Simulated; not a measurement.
A first try at a rigid scan of one bond length of H3OSb, SMILES [OH][SbH2], using the program's Python interface.

`h3osb.xyz`
```text
5

O     0.74820   -0.71650    0.81190
Sb    0.10560    0.24190   -0.90680
H     0.39070   -1.61380    0.66910
H    -1.50620    0.18670   -0.41970
H     0.31170    1.82810   -0.19590
```

Script `h3osb_scan.py`:
```python
# -*- coding: utf-8 -*-
'''Stretching a bond of H3OSb, the rest held rigid.'''

import dft as az
import numpy as np

mol = az.Crystal.molecule_from_extxyz('h3osb.xyz')

symbols = [site.symbol for site in mol.cartesian_sites]
start = np.array([site.position_ang for site in mol.cartesian_sites])
axis = (start[2] - start[0]) / np.linalg.norm(start[2] - start[0])
moving = [2]
lengths, energies = [0.859, 0.898, 0.937, 0.976, 1.015, 1.055, 1.094, 1.152], []
for length in lengths:
    xyz = start.copy()
    xyz[moving] += (length - np.linalg.norm(start[2] - start[0])) * axis
    point = az.Crystal.molecule()
    for symbol, place in zip(symbols, xyz):
        point = point.atom(symbol, place.tolist())
    job = (
        point.calculation()
        .basis(gaussian='def2-SVP')
        .correlation('ccsd_t')
        .occupations('fermi_dirac', width=0.1)
    )
    summary = job.run(threads=1, backend='cpu').report
    energies.append(summary['free_energy_ev'])
    print(f'r = {length:6.3f} A  E = {energies[-1]:.5f} eV  <S^2> = {abs(summary["mean_field"]["state"]["spin_squared"]):.3f}')

# quartic fit about the minimum
fit = np.polynomial.Polynomial.fit(lengths, np.array(energies) - min(energies), 4).convert()
roots = [r.real for r in fit.deriv().roots() if abs(r.imag) < 1e-9 and fit.deriv(2)(r.real) > 0]
r_e = min(roots, key=lambda r: abs(r - lengths[int(np.argmin(energies))]))
print(f'minimum of the fit at {r_e:.4f} A, force constant {fit.deriv(2)(r_e):.2f} eV/A^2')
```

```console
$ python h3osb_scan.py
Traceback (most recent call last):
  File "h3osb_scan.py", line 26, in <module>
    summary = job.run(threads=1, backend='cpu').report
              ~~~~~~~^^^^^^^^^^^^^^^^^^^^^^^^^^
  ...
dft.RefusalError: invalid value for `basis.gaussian`: such a run doesn't read scf.occupations; remove what it names
$ echo $?
1
```
(Library frames cut from the traceback.)

Find the fault and give the corrected script.

The fault: in this program a Gaussian-basis run takes no smearing. The correction:

```diff
--- before
+++ after
@@ -23,3 +23,2 @@
         .correlation('ccsd_t')
-        .occupations('fermi_dirac', width=0.1)
     )
```

After the fix:

```console
$ python h3osb_scan.py
r =  0.859 A  E = -8601.68418 eV  <S^2> = 0.000
r =  0.898 A  E = -8601.93717 eV  <S^2> = 0.000
r =  0.937 A  E = -8602.06248 eV  <S^2> = 0.000
r =  0.976 A  E = -8602.08988 eV  <S^2> = 0.000
r =  1.015 A  E = -8602.04269 eV  <S^2> = 0.000
r =  1.055 A  E = -8601.93598 eV  <S^2> = 0.000
r =  1.094 A  E = -8601.78978 eV  <S^2> = 0.000
r =  1.152 A  E = -8601.51929 eV  <S^2> = 0.000
minimum of the fit at 0.9690 A, force constant 51.66 eV/A^2
```

Total energies depend on the basis set; only differences at equal settings carry meaning. The rest of the molecule is held rigid at a force-field or estimated start geometry, and the basis set is modest; single-reference methods fail as a bond breaks. def2 sets replace the cores of elements past krypton by effective core potentials. The orbitals are restricted, so S² is zero by construction. S² is that of the Hartree-Fock reference. Hardware and time: 13 s on 1 thread of Arm Neoverse V2 (shared host), peak memory 0.21 GiB.
